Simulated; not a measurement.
# SrOs: a trial structure relaxed, part 2 of 3

The task: take a trial cell of SrOs to zero force and stress.

DFT PBE, scalar-relativistic, plane waves, PAW.

## 5. Final relaxation

The end of the coarse run is made exact in the group found at a tolerance of 0.06 Å and reduced to its primitive cell.

input.yaml reads:

```yaml
crystal:
  lattice:
    - [3.1449881554, 0.0, 0.0]
    - [-1.5724940777, 2.7236396372, 0.0]
    - [0.0, 0.0, 9.9674764995]
  atoms:
    - { symbol: Sr, position: [0.0, 0.0, 0.0] }
    - { symbol: Sr, position: [0.0, 0.0, 0.5] }
    - { symbol: Os, position: [0.6666666667, 0.3333333333, 0.75] }
    - { symbol: Os, position: [0.3333333333, 0.6666666667, 0.25] }
basis:
  ecutwfc: 420
kpoints:
  mp_grid: { grid: [18, 18, 6] }
hamiltonian:
  xc: pbe
scf:
  occupations: { method: gaussian, width: 0.1 }
output:
  forces: true
  stress: true
  eigenvalues: true
  write_density: true
  write_potential: true
  elf: true
  volumetric_format: npy
relax:
  adjacent_minimum: "off"
  f_tol: 0.01
  max_steps: 80
  cell: { stress_tol: 0.05 }
```

Launch:

```bash
$ dft run input.yaml --threads 1 --pin off --max-ram 2048MiB --backend cpu --events-out ev --progress --plain --runs-dir out
```

Standard output:

```text
Warning: RAYON_NUM_THREADS=1 ignored (pool sized by the plan → 1); use --threads N
Engine: dft, aarch64-unknown-linux-gnu
Pseudopotentials: kind: paw
Pseudopotential: Sr, paw, valence charge 10, recommended cutoff 420 eV (normal), Sr.paw
Pseudopotential: Os, paw, valence charge 16, recommended cutoff 420 eV (normal), Os.paw
Functional definition: PBE
  parameter kappa = 0.804
  parameter beta = 0.06672455060314922
  exchange = pbe_x(kappa = kappa, mu = beta*pi^2/3)
  correlation = pbe_c(beta = beta)
Crystal: 4 atoms, lattice volume = 85.380 Å³
Basis set: ecut = 420 eV, 1641 PW (Γ), exchange–correlation on 48×48×144 points (8 copies of the dense FFT grid, shifted against one another)
Bands: 32, of which v1, the nominal top of the filled ones, is band 26 counted from 1 (25 counted from 0)
Symmetry: 24 space group operations
Space group: P63/mmc (ITA 194), of the structure as read, at distance tolerance 4.4e-5 Å
k-points: 148 of 1944
Non-local potential: Sr, projectors of the file, l = 0: 3, l = 1: 2, l = 2: 2
Non-local potential: Os, projectors of the file, l = 0: 3, l = 1: 2, l = 2: 2, l = 3: 1
PAW form: soft (Blöchl's): semilocal exchange-correlation on the pseudo side does not see the compensation charge
PAW one-centre angular grid: Sr, 110 points (default); XC on 64 Gauss nodes
PAW one-centre angular grid: Os, 590 points (default); XC on 64 Gauss nodes
Initial density: superposition of atomic densities (neutral atoms: chi_scale 0, normalization atom), corrected by the library's trained network
Initial wavefunctions: pseudopotential atomic-orbital guess
Functional: x = pbe(κ = 0.804, μ = 0.2195149727645171), c = pbe(β = 0.06672455060314922)
SCF iter   1: F=—  HF=-29852.278095 eV  |F-HF|=—  |Δ(HF+E_count)|=         —  Δρ=1.06e-2  dr2=2.60e-1  ethr=1.77e-3  ⟨swp⟩=6.7  Hψ=22305  notcnv=0
preconditioner: auto → Kerker (q_TF=auto, 2.512 Å⁻¹)  [metal: Δε(μ)=0.001 eV  Ē_g=9.313 eV  σ=0.100 eV  W_gap=0.01  n_scr=24 (ndim 8)  ℏωp=22.7 eV  f_vac=0.000  D(μ)=5.34/eV (n_scr^D=52)]
SCF iter   2: F=—  HF=-29852.254150 eV  |F-HF|=—  |Δ(HF+E_count)|=   2.39e-2  Δρ=5.64e-3  dr2=6.69e-2  ethr=5.01e-4  ⟨swp⟩=1.0  Hψ=5929  notcnv=0  defer=3
SCF iter   3: F=—  HF=-29852.242953 eV  |F-HF|=—  |Δ(HF+E_count)|=   1.12e-2  Δρ=1.04e-3  dr2=2.42e-3  ethr=1.29e-4  ⟨swp⟩=1.9  Hψ=5196  notcnv=0  defer=3
SCF iter   4: F=—  HF=-29852.242594 eV  |F-HF|=—  |Δ(HF+E_count)|=   3.59e-4  Δρ=2.73e-4  dr2=6.22e-5  ethr=4.66e-6  ⟨swp⟩=2.1  Hψ=6232  notcnv=0  defer=3
SCF iter   5: F=—  HF=-29852.242603 eV  |F-HF|=—  |Δ(HF+E_count)|=   9.07e-6  Δρ=7.12e-5  dr2=3.05e-6  ethr=1.20e-7  ⟨swp⟩=2.0  Hψ=6940  notcnv=0  defer=6
SCF iter   6: F=—  HF=-29852.242603 eV  |F-HF|=—  |Δ(HF+E_count)|=   1.18e-7  Δρ=1.47e-5  dr2=1.38e-7  ethr=5.86e-9  ⟨swp⟩=2.4  Hψ=7385  notcnv=0  defer=6
SCF iter   7: F=-29852.242603 eV  HF=-29852.242603 eV  |F-HF|=1.69e-9  |Δ(HF+E_count)|=   1.75e-8  Δρ=4.17e-6  dr2=1.20e-8  ethr=1.92e-10  ⟨swp⟩=13.1  Hψ=34674  notcnv=0
SCF 1 converged in 7 iterations: F = -29852.242603 eV  dr2 = 1.20e-8
relax step   1: F+E_penalty+E_count = -29852.24260320 eV  Δ(F+E_penalty+E_count) = +0.000e0 eV  max|allowed force component| = 5.320e-17 eV/Å  Δτ_max = 0.0000 Å  P = +0.114 GPa  Ω = 85.380 Å³  (7 SCF iters, dr2 threshold 1.00e-7 eV, accepted)
Crystal: 4 atoms, lattice volume = 85.626 Å³
Basis set: ecut = 420 eV, 1653 PW (Γ), exchange–correlation on 48×48×144 points (8 copies of the dense FFT grid, shifted against one another)
Initial density: handed on by an earlier stage of this run
Initial wavefunctions: those handed on with the density
iter 1 solved again at ethr=9.05e-6 eV; its pass at ethr=3.10e-3 eV (dr2=4.71e-3 eV) is discarded
SCF iter   1: F=—  HF=-29852.244130 eV  |F-HF|=—  |Δ(HF+E_count)|=         —  Δρ=1.51e-3  dr2=5.07e-3  ethr=9.05e-6  ⟨swp⟩=2.0  Hψ=22629  notcnv=0
preconditioner: auto → Kerker (q_TF=auto, 2.511 Å⁻¹)  [metal: Δε(μ)=0.003 eV  Ē_g=9.316 eV  σ=0.100 eV  W_gap=0.02  n_scr=24 (ndim 8)  ℏωp=22.7 eV  f_vac=0.000  D(μ)=4.96/eV (n_scr^D=52)]
SCF iter   2: F=—  HF=-29852.243605 eV  |F-HF|=—  |Δ(HF+E_count)|=   5.25e-4  Δρ=5.86e-4  dr2=9.26e-4  ethr=9.05e-6  ⟨swp⟩=1.2  Hψ=4771  notcnv=0
SCF iter   3: F=—  HF=-29852.243444 eV  |F-HF|=—  |Δ(HF+E_count)|=   1.61e-4  Δρ=1.57e-4  dr2=8.06e-5  ethr=1.78e-6  ⟨swp⟩=1.2  Hψ=4772  notcnv=0
SCF iter   4: F=—  HF=-29852.243424 eV  |F-HF|=—  |Δ(HF+E_count)|=   2.02e-5  Δρ=5.35e-5  dr2=2.71e-6  ethr=1.55e-7  ⟨swp⟩=2.0  Hψ=5721  notcnv=0
iter 5 did not close the SCF: its close was put off for the readings that it lacked (scf_convergence_deferred on its scf_iter line)
SCF iter   5: F=-29852.243423 eV  HF=-29852.243423 eV  |F-HF|=6.93e-9  |Δ(HF+E_count)|=   4.86e-7  Δρ=9.19e-6  dr2=6.75e-8  ethr=5.20e-9  ⟨swp⟩=2.2  Hψ=8095  notcnv=0
SCF iter   6: F=-29852.243423 eV  HF=-29852.243423 eV  |F-HF|=1.43e-9  |Δ(HF+E_count)|=   6.66e-9  Δρ=2.45e-6  dr2=3.74e-9  ethr=1.30e-10  ⟨swp⟩=7.1  Hψ=30750  notcnv=0
SCF 2 converged in 6 iterations: F = -29852.243423 eV  dr2 = 3.74e-9
relax step   2: F+E_penalty+E_count = -29852.24342346 eV  Δ(F+E_penalty+E_count) = -8.203e-4 eV  max|allowed force component| = 1.365e-16 eV/Å  Δτ_max = 0.0000 Å  P = +0.045 GPa  Ω = 85.626 Å³  energy of the carried Pulay correction = -5.104e-5 eV  (6 SCF iters, dr2 threshold 2.01e-7 eV, accepted)
Crystal: 4 atoms, lattice volume = 85.778 Å³
Basis set: ecut = 420 eV, 1677 PW (Γ), exchange–correlation on 48×48×144 points (8 copies of the dense FFT grid, shifted against one another)
iter 1 solved again at ethr=2.41e-6 eV; its pass at ethr=3.10e-3 eV (dr2=1.25e-3 eV) is discarded
SCF iter   1: F=—  HF=-29852.243687 eV  |F-HF|=—  |Δ(HF+E_count)|=         —  Δρ=7.73e-4  dr2=1.33e-3  ethr=2.41e-6  ⟨swp⟩=2.0  Hψ=22333  notcnv=0
preconditioner: auto → Kerker (q_TF=auto, 2.510 Å⁻¹)  [metal: Δε(μ)=0.007 eV  Ē_g=9.311 eV  σ=0.100 eV  W_gap=0.04  n_scr=24 (ndim 8)  ℏωp=22.7 eV  f_vac=0.000  D(μ)=4.93/eV (n_scr^D=52)]
SCF iter   2: F=—  HF=-29852.243547 eV  |F-HF|=—  |Δ(HF+E_count)|=   1.40e-4  Δρ=3.00e-4  dr2=2.43e-4  ethr=2.41e-6  ⟨swp⟩=1.2  Hψ=4772  notcnv=0
SCF iter   3: F=—  HF=-29852.243503 eV  |F-HF|=—  |Δ(HF+E_count)|=   4.45e-5  Δρ=8.19e-5  dr2=2.19e-5  ethr=4.68e-7  ⟨swp⟩=1.2  Hψ=4773  notcnv=0
SCF iter   4: F=—  HF=-29852.243499 eV  |F-HF|=—  |Δ(HF+E_count)|=   3.35e-6  Δρ=2.71e-5  dr2=7.04e-7  ethr=4.22e-8  ⟨swp⟩=2.0  Hψ=5771  notcnv=0
iter 5 did not close the SCF: its close was put off for the readings that it lacked (scf_convergence_deferred on its scf_iter line)
SCF iter   5: F=-29852.243499 eV  HF=-29852.243499 eV  |F-HF|=2.15e-9  |Δ(HF+E_count)|=   1.28e-7  Δρ=4.79e-6  dr2=1.79e-8  ethr=1.35e-9  ⟨swp⟩=2.5  Hψ=8023  notcnv=0
SCF iter   6: F=-29852.243499 eV  HF=-29852.243499 eV  |F-HF|=4.58e-10  |Δ(HF+E_count)|=   1.14e-9  Δρ=1.24e-6  dr2=1.05e-9  ethr=3.44e-11  ⟨swp⟩=6.3  Hψ=29125  notcnv=0
SCF 3 converged in 6 iterations: F = -29852.243499 eV  dr2 = 1.05e-9
relax step   3: F+E_penalty+E_count = -29852.24349937 eV  Δ(F+E_penalty+E_count) = -7.591e-5 eV  max|allowed force component| = 3.099e-16 eV/Å  Δτ_max = 0.0000 Å  P = -0.012 GPa  Ω = 85.778 Å³  energy of the carried Pulay correction = -8.103e-5 eV  (6 SCF iters, dr2 threshold 2.65e-8 eV, accepted)
Initial wavefunctions: pseudopotential atomic-orbital guess (no wavefunctions were taken with the density)
iter 1 solved again at ethr=1.77e-6 eV; its pass at ethr=3.10e-3 eV (dr2=9.21e-4 eV) is discarded
SCF iter   1: F=—  HF=-29852.243576 eV  |F-HF|=—  |Δ(HF+E_count)|=         —  Δρ=3.60e-5  dr2=4.32e-8  ethr=1.77e-6  ⟨swp⟩=3.0  Hψ=34614  notcnv=0
eigensolver tolerance schedule: the retry pair's looser diagonalisation over-reported the residual by 21291.87 of it (diagonalisation noise at an unbounded share of the residual, at the tolerance the schedule requests for it); recorded, not acted on — ethr = c·dr2/N_el stays at c = 1.0e-1
preconditioner: auto → Kerker (q_TF=auto, 2.510 Å⁻¹)  [metal: Δε(μ)=0.007 eV  Ē_g=9.310 eV  σ=0.100 eV  W_gap=0.04  n_scr=24 (ndim 8)  ℏωp=22.7 eV  f_vac=0.000  D(μ)=4.97/eV (n_scr^D=52)]
SCF iter   2: F=—  HF=-29852.243576 eV  |F-HF|=—  |Δ(HF+E_count)|=   4.89e-7  Δρ=1.84e-5  dr2=1.16e-8  ethr=8.31e-11  ⟨swp⟩=3.9  Hψ=13469  notcnv=0
SCF iter   3: F=—  HF=-29852.243577 eV  |F-HF|=—  |Δ(HF+E_count)|=   1.22e-6  Δρ=2.28e-6  dr2=2.95e-10  ethr=2.24e-11  ⟨swp⟩=2.8  Hψ=9035  notcnv=0
SCF iter   4: F=—  HF=-29852.243577 eV  |F-HF|=—  |Δ(HF+E_count)|=   1.72e-8  Δρ=2.93e-7  dr2=4.24e-11  ethr=1.00e-12  ⟨swp⟩=1.0  Hψ=4737  notcnv=0
iter 5 did not close the SCF: its close was put off for the readings that it lacked (scf_convergence_deferred on its scf_iter line)
SCF iter   5: F=-29852.243577 eV  HF=-29852.243577 eV  |F-HF|=7.28e-12  |Δ(HF+E_count)|=  7.28e-12  Δρ=4.75e-8  dr2=3.15e-12  ethr=1.00e-12  ⟨swp⟩=1.0  Hψ=4736  notcnv=0
iter 6 did not close the SCF: its close was put off for the readings that it lacked (scf_convergence_deferred on its scf_iter line)
SCF iter   6: F=-29852.243577 eV  HF=-29852.243577 eV  |F-HF|=3.64e-12  |Δ(HF+E_count)|=  3.64e-12  Δρ=1.99e-8  dr2=5.95e-13  ethr=1.00e-12  ⟨swp⟩=1.0  Hψ=4736  notcnv=0
iter 7 did not close the SCF: its close was put off for the readings that it lacked (scf_convergence_deferred on its scf_iter line)
SCF iter   7: F=-29852.243577 eV  HF=-29852.243577 eV  |F-HF|=1.82e-11  |Δ(HF+E_count)|=  1.09e-11  Δρ=4.48e-9  dr2=4.89e-14  ethr=1.00e-12  ⟨swp⟩=1.0  Hψ=4736  notcnv=0
iter 8 did not close the SCF: its close was put off for the readings that it lacked (scf_convergence_deferred on its scf_iter line)
SCF iter   8: F=-29852.243577 eV  HF=-29852.243577 eV  |F-HF|=7.28e-12  |Δ(HF+E_count)|=  1.46e-11  Δρ=1.62e-9  dr2=1.88e-15  ethr=1.00e-12  ⟨swp⟩=1.0  Hψ=4736  notcnv=0
SCF iter   9: F=-29852.243577 eV  HF=-29852.243577 eV  |F-HF|=7.28e-12  |Δ(HF+E_count)|=    0.00e0  Δρ=8.97e-10  dr2=6.51e-16  ethr=1.00e-12  ⟨swp⟩=3.0  Hψ=13824  notcnv=0
SCF 4 converged in 9 iterations: F = -29852.243577 eV  dr2 = 6.51e-16
relax step   4: F+E_penalty+E_count = -29852.24357727 eV  Δ(F+E_penalty+E_count) = -7.790e-5 eV  max|allowed force component| = 3.030e-16 eV/Å  Δτ_max = 0.0000 Å  P = -0.013 GPa  Ω = 85.778 Å³  stress off target by 1.94e-2 GPa  SCF on the basis re-selected at this cell (its energy is not comparable with the rows above)  (9 SCF iters)
basis re-selected at this cell: Δ(F+E_penalty+E_count) = -7.790e-5 eV, ΔP = -0.001 GPa vs the last step (what re-selecting the basis moved, of the pressure what is left beyond the Pulay correction that the steps carried, after the strain that the cell walked since its last selection, with what the two solves' SCF thresholds leave and, on support functions, any second-order correction that the steps lacked; it is no measure of the basis error at this ecutwfc). This SCF's stress stands 1.94e-2 GPa from its target on what of the cell is left free (relax.cell.stress_tol is 5.00e-2 GPa) and its largest allowed force component is 3.03e-16 eV/Å (relax.f_tol is 1.00e-2 eV/Å): within both
SCF converged after 9 iterations
Free energy (F): -29852.243577 eV
Harris-Foulkes:  -29852.243577 eV  (|F-HF|=7.28e-12)
Internal energy: -29852.218716 eV  (E = F + TS)
E sigma→0 (E₀):  -29852.231147 eV
Entropy (-TS):   -0.024861 eV (-6.215 meV/atom)
Fermi energy:    14.887549 eV
--- Per-component energies (eV) ---
  E_band       = -482.521693
  E_kinetic    = 1623.056689
  E_local      = -3714.412276  (includes V_loc(G=0)·N_el)
  E_nonlocal   = 400.676582
  E_hartree    = 1299.503703
  E_xc         = -879.588699
  E_vxc        = -891.535576  (∫ρ·V_xc dr)
  E_paw        = -23412.330138  (= ΣΔE_a)
  E_vpaw       = -499.314391  (= ΣTr[D̂ρ^β])
  E_aug_tail   = -0.000128  (compensation charges beyond the density's cutoff)
  E_ewald      = -5169.124450
  E_smearing   = -0.024861  (= −TS)
  E_closure    = 0.000000  (closes the sum)
  Σ components = -29852.243577   (vs F -29852.243577, Δ=0.00e0)
--- Forces (eV/Å), atoms counted from 1 ---
  atom   1  Sr    -0.00000000     0.00000000     0.00000000
  atom   2  Sr     0.00000000    -0.00000000    -0.00000000
  atom   3  Os    -0.00000000     0.00000000    -0.00000000
  atom   4  Os    -0.00000000    -0.00000000     0.00000000
  max |Σ_I F_I| component: 1.85e-17 eV/Å
--- Stress (GPa, compression-positive) ---
       -0.019431       0.000000       0.000000
        0.000000      -0.019431       0.000000
        0.000000       0.000000       0.000558
  P = ⅓ Tr σ = -0.0128 GPa (-0.128 kbar)
--- Band table (eV; the first three rows and the last of 148) ---
  k-point 0: bands = ["-70.2266", "-70.2266", "-29.6570", "-29.6570", "-29.6570", "-29.6570", "-29.4703", "-29.4683", "-20.3386", "-20.3275", "-2.4277", "-2.2712", "-1.4444", "-1.4444", "-1.4432", "-1.4432", "8.7653", "10.0047", "12.0534", "12.7314", "13.7712", "13.7863", "13.7863", "13.9017", "13.9017", "14.8797", "14.8797", "15.2641", "15.2641", "16.4201", "17.0984", "17.6573"]
  k-point 1: bands = ["-70.2266", "-70.2266", "-29.6570", "-29.6570", "-29.6570", "-29.6570", "-29.4702", "-29.4684", "-20.3379", "-20.3282", "-2.4175", "-2.2820", "-1.4443", "-1.4443", "-1.4433", "-1.4433", "8.8337", "9.9009", "12.0742", "12.6000", "13.7936", "13.7936", "13.8936", "13.8936", "14.0425", "14.9024", "14.9024", "15.2344", "15.2344", "16.2634", "17.1372", "17.6239"]
  k-point 2: bands = ["-70.2266", "-70.2266", "-29.6570", "-29.6570", "-29.6570", "-29.6570", "-29.4698", "-29.4688", "-20.3358", "-20.3302", "-2.3894", "-2.3112", "-1.4441", "-1.4441", "-1.4435", "-1.4435", "9.0284", "9.6377", "12.1367", "12.3986", "13.8140", "13.8140", "13.8717", "13.8717", "14.6130", "14.9661", "14.9661", "15.1568", "15.1568", "15.8408", "17.2430", "17.5266"]
  k-point 147: bands = ["-70.2187", "-70.2187", "-29.7672", "-29.7672", "-29.7656", "-29.7656", "-29.4450", "-29.4450", "-19.9188", "-19.9188", "-3.0169", "-3.0169", "-2.9885", "-2.9885", "-1.8189", "-1.8189", "12.5365", "12.5365", "13.0330", "13.0330", "13.1360", "13.1360", "13.5697", "13.5697", "13.8518", "13.8518", "16.7728", "16.7728", "17.6289", "17.6289", "17.8866", "17.8866"]
--- Relaxed structure (3 steps of the walk, 3 accepted, 1 SCFs on fresh bases) ---
  F+E_penalty+E_count = -29852.24357727 eV   max|allowed force component| = 3.030e-16 eV/Å   (the final SCF, on the basis selected at the relaxed cell)
  cell:  # Å, volume = 85.7782 Å³
    - [3.15965357509079, -5.731438428930563e-34, -2.9574222293281714e-33]
    - [-1.579826787545395, 2.7363402631869467, 2.278911521846651e-34]
    - [-9.37301990126472e-33, -4.577521347129282e-33, 9.921275894709272]
  atoms:
    - { symbol: Sr, position: [-5.423276475436341e-35, 5.993915392224992e-35, 1.0126513124527589e-36] }
    - { symbol: Sr, position: [-8.779811596337907e-35, 5.404651820639124e-35, 0.5] }
    - { symbol: Os, position: [0.6666666666666666, 0.3333333333333333, 0.7499999999999999] }
    - { symbol: Os, position: [0.33333333333333326, 0.6666666666666666, 0.25] }
```

Run time: 84 s. Hardware: 1 thread of Arm Neoverse V1, shared host; peak memory 0.57 GiB.

Step by step:

```
step  E - E(step 1) (eV/cell)  largest force component (eV/Å)  pressure (GPa)  volume (Å³)
   1                   0.0000                          0.0000            0.11        85.38
   2                  -0.0008                          0.0000            0.04        85.63
   3                  -0.0009                          0.0000           -0.01        85.78
   4                  -0.0010                          0.0000           -0.01        85.78
```

Step 1 is the start. Step 4 repeats the geometry before it on a plane-wave basis chosen anew for that cell, so its energy need not be comparable with the rows above.

|  | before | after | change |
| --- | --- | --- | --- |
| a (Å) | 3.145 | 3.160 | +0.5 % |
| b (Å) | 3.145 | 3.160 | +0.5 % |
| c (Å) | 9.967 | 9.921 | -0.5 % |
| volume (Å³/atom) | 21.34 | 21.44 | +0.5 % |
| shortest distance (Å) | 3.083 | 3.079 | -0.1 % |
| space group (0.01 Å) | P6_3/mmc | P6_3/mmc | same |

The run keeps the 24 symmetry operations of the start, so it could not have lowered the symmetry.

Density in a lattice plane of the grid's cell (edges 3.16 and 9.92 Å, at 0.000 of the third edge), which holds Sr.

Ten even steps from '0' (0.10 e/Å³) to '9' (2.66 e/Å³):
```
98200028
11000001
00000000
00012100
00023200
00012100
00000000
11000001
98200028
39500059
98200028
11000001
00000000
00012100
00023200
00012100
00000000
11000001
98200028
39500059
```
Columns run along the first of these edges and rows up along the second, over one cell in 8 and 20 even steps from the bottom left corner. Atoms in the plane (fractional): Sr at (1.00, 0.00), Sr at (1.00, 0.50).

ELF in the same plane.

Values, 12 rows by 6 columns:
```
0.79 0.60 0.14 0.21 0.14 0.60
0.20 0.25 0.32 0.34 0.32 0.25
0.44 0.33 0.23 0.32 0.23 0.33
0.20 0.25 0.32 0.34 0.32 0.25
0.79 0.60 0.14 0.21 0.14 0.60
0.00 0.73 0.56 0.04 0.56 0.73
0.79 0.60 0.14 0.21 0.14 0.60
0.20 0.25 0.32 0.34 0.32 0.25
0.44 0.33 0.23 0.32 0.23 0.33
0.20 0.25 0.32 0.34 0.32 0.25
0.79 0.60 0.14 0.21 0.14 0.60
0.00 0.73 0.56 0.04 0.56 0.73
```
Columns run along the first of these edges and rows up along the second, over one cell in 6 and 12 even steps from the bottom left corner. Atoms in the plane (fractional): Sr at (1.00, 0.00), Sr at (1.00, 0.50).

Both are smooth fields of the valence electrons: close to the nuclei they are not physical.

The highest ELF values outside the cores: 0.45 beside Os, off the lines to its neighbours, 1.5 Å from Os.

(Continued in part 3 of 3.)
